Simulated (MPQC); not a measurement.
# A workflow on GaH2 (SMILES [GaH2])

Aim: a series of 8 runs (UBLYP/def2-SVPD) of GaH2. 

The calculation is run with MPQC 2.3.1.

## 1. Starting point

GaH2: 3 atoms, total charge 0, spin state doublet. As SMILES, `[GaH2]`. Geometry: a GFN2-xTB relaxation, a rough one for these elements and not checked as a minimum.

Bond lengths: Ga1–H2 1.833 Å, Ga1–H3 1.836 Å. Angles: H2–Ga1–H3 110.1°.

## 2. The energy at UBLYP/def2-SVPD (run 1)

The input, mol.in:

```
% emacs should use -*- KeyVal -*- mode
molecule<Molecule>: (
   symmetry = c1
   unit = angstrom
   { atoms geometry } = {
      Ga [ -0.545290 0.319030 -0.303200 ]
      H  [ 0.808100 1.175910 0.588180 ]
      H  [ -0.262810 -1.494950 -0.284980 ]
   }
)
basis<GaussianBasisSet>: (
   name = "def2-SVPD"
   molecule = $:molecule
   basisdir = "."
   puream = yes
)
mpqc: (
   checkpoint = no
   savestate = no
   restart = no
   do_energy = yes
   do_gradient = no
   optimize = no
   mole<UKS>: (
      molecule = $:molecule
      basis = $:basis
      total_charge = 0
      multiplicity = 2
      memory = 1000000000
      print_evals = yes
      maxiter = 70
      value_accuracy = 1e-05
      functional<StdDenFunctional>: ( name = "BLYP" )
      integrator<RadialAngularIntegrator>: ( grid = fine )
      guess_wavefunction<UHF>: (
         molecule = $:molecule
         total_charge = 0
         multiplicity = 2
         memory = 1000000000
         value_accuracy = 1e-3
         basis<GaussianBasisSet>: (
            name = "STO-3G"
            molecule = $:molecule
         )
      )
   )
)
```

The basis set def2-SVPD is read from a file made from the Basis Set Exchange's data (not shown).

The run is started by

```console
$ mpqc mol.in > mol.out
```

The log of the run (excerpt; [...] marks lines left out):

```text
MPQC: Massively Parallel Quantum Chemistry
[...]
      USCF::init: total charge = 0
[...]
      iter     1 energy = -1901.5093423738 delta = 5.98413e-01
[...]
  WARNING: BeckeIntegrationWeight usually uses the atomic maximum
           probability radius, however this is not available for
[...]
  Integrated electron density error = 0.000058521204
  iter     1 energy = -1923.4436834459 delta = 2.27562e-01
[...]
  Integrated electron density error = -0.000005211537
  iter    10 energy = -1925.7928913154 delta = 6.20979e-05
  Integrated electron density error = -0.000005206321
  iter    11 energy = -1925.7928925872 delta = 3.76329e-05
  Integrated electron density error = -0.000005204453
  iter    12 energy = -1925.7928929364 delta = 2.33661e-05
  Integrated electron density error = -0.000005203329
  iter    13 energy = -1925.7928930517 delta = 1.39057e-05
[...]
  <S^2>      = 0.754022
  total scf energy = -1925.7928930517
Value of the MolecularEnergy: -1925.7928930517
[...]
        symmetry = c1
[...]
        nbasis = 54
[...]
      nalpha = 17
      nbeta = 16
[...]
```

It took 6.9 s on 1 thread of Arm Neoverse V2, shared host; peak memory 0.13 GiB.

## 3. The singlet anion: a single-point energy at UBLYP/def2-SVPD (run 2)

mol.in: that of step 2 with these lines changed.

```diff
@@ -26,4 +26,4 @@
       basis = $:basis
-      total_charge = 0
-      multiplicity = 2
+      total_charge = -1
+      multiplicity = 1
       memory = 1000000000
@@ -36,4 +36,4 @@
          molecule = $:molecule
-         total_charge = 0
-         multiplicity = 2
+         total_charge = -1
+         multiplicity = 1
          memory = 1000000000
```

The basis set def2-SVPD is read from a file made from the Basis Set Exchange's data (not shown).

The run is started by

```console
$ mpqc mol.in > mol.out
```

The log of the run (excerpt; [...] marks lines left out):

```text
MPQC: Massively Parallel Quantum Chemistry
[...]
      USCF::init: total charge = -1
[...]
      iter     1 energy = -1901.3053159085 delta = 6.12467e-01
[...]
  WARNING: BeckeIntegrationWeight usually uses the atomic maximum
           probability radius, however this is not available for
[...]
  Integrated electron density error = 0.000042518149
  iter     1 energy = -1923.3678273397 delta = 2.33357e-01
[...]
  Integrated electron density error = -0.000005719391
  iter    16 energy = -1925.8352728667 delta = 2.64007e-05
  Integrated electron density error = -0.000005719379
  iter    17 energy = -1925.8352728950 delta = 1.92745e-05
  Integrated electron density error = -0.000005719442
  iter    18 energy = -1925.8352729080 delta = 1.46577e-05
  Integrated electron density error = -0.000005719224
  iter    19 energy = -1925.8352729131 delta = 1.09296e-05
[...]
  <S^2>      = -0.000000
  total scf energy = -1925.8352729131
Value of the MolecularEnergy: -1925.8352729131
[...]
        symmetry = c1
[...]
        nbasis = 54
[...]
      nalpha = 17
      nbeta = 17
[...]
```

It took 10 s on 1 thread of Arm Neoverse V2, shared host; peak memory 0.16 GiB.

Runs 3 to 7 aren't shown in full; the table further down has their settings and results.

## 4. The singlet anion: a single-point energy at UBLYP/def2-SVPD (run 8)

mol.in: that of step 3 with these lines changed.

```diff
@@ -31,3 +31,3 @@
       maxiter = 70
-      value_accuracy = 1e-05
+      value_accuracy = 1e-10
       functional<StdDenFunctional>: ( name = "BLYP" )
```

The basis set def2-SVPD is read from a file made from the Basis Set Exchange's data (not shown).

The run is started by

```console
$ mpqc mol.in > mol.out
```

The log of the run (excerpt; [...] marks lines left out):

```text
MPQC: Massively Parallel Quantum Chemistry
[...]
      USCF::init: total charge = -1
[...]
      iter     1 energy = -1901.3053159085 delta = 6.12467e-01
[...]
  WARNING: BeckeIntegrationWeight usually uses the atomic maximum
           probability radius, however this is not available for
[...]
  Integrated electron density error = 0.000042518149
  iter     1 energy = -1923.3678273397 delta = 2.33357e-01
[...]
  Integrated electron density error = -0.000005719332
  iter    57 energy = -1925.8352729467 delta = 2.40632e-10
  Integrated electron density error = -0.000005719332
  iter    58 energy = -1925.8352729467 delta = 1.64479e-10
  Integrated electron density error = -0.000005719332
  iter    59 energy = -1925.8352729467 delta = 1.33005e-10
  Integrated electron density error = -0.000005719332
  iter    60 energy = -1925.8352729467 delta = 1.00995e-10
[...]
  <S^2>      = -0.000000
  total scf energy = -1925.8352729467
Value of the MolecularEnergy: -1925.8352729467
[...]
        symmetry = c1
[...]
        nbasis = 54
[...]
      nalpha = 17
      nbeta = 17
[...]
```

It took 40 s on 1 thread of Arm Neoverse V2, shared host; peak memory 0.35 GiB.

## 5. The series

```
run  SCF convergence threshold  partner   energy (Eh)  wall time
  1                      1e-05     base  -1925.792893      6.9 s
  2                      1e-05    anion  -1925.835273       10 s
  3                      1e-06     base  -1925.792893       11 s
  4                      1e-06    anion  -1925.835273       17 s
  5                      1e-08     base  -1925.792893       17 s
  6                      1e-08    anion  -1925.835273       27 s
  7                      1e-10     base  -1925.792893       28 s
  8                      1e-10    anion  -1925.835273       40 s
```

Convergence of the total energy of doublet GaH2 with the SCF convergence threshold, against the last point:

```
SCF convergence threshold  from the last (mEh)  wall time
                 1e-05 Eh               +0.000      6.9 s
                 1e-06 Eh               +0.000       11 s
                 1e-08 Eh               +0.000       17 s
                 1e-10 Eh               +0.000       28 s
```

Convergence of the vertical electron affinity (to the singlet anion) of doublet GaH2 with the SCF convergence threshold, against the last point:

```
SCF convergence threshold  from the last (eV)  wall time
                 1e-05 Eh             +0.0000       17 s
                 1e-06 Eh             +0.0000       27 s
                 1e-08 Eh             +0.0000       44 s
                 1e-10 Eh             +0.0000       68 s
```

## 6. Outcome

| quantity | value |
| --- | --- |
| singlet anion, run 8: total energy | -1925.83527 Eh |
| vertical electron affinity (to the singlet anion) | 1.153 eV |

In words: At fixed nuclei the extra electron is bound by 1.15 eV (111 kJ/mol). All runs together took 2.6 min, the longest 40 s.
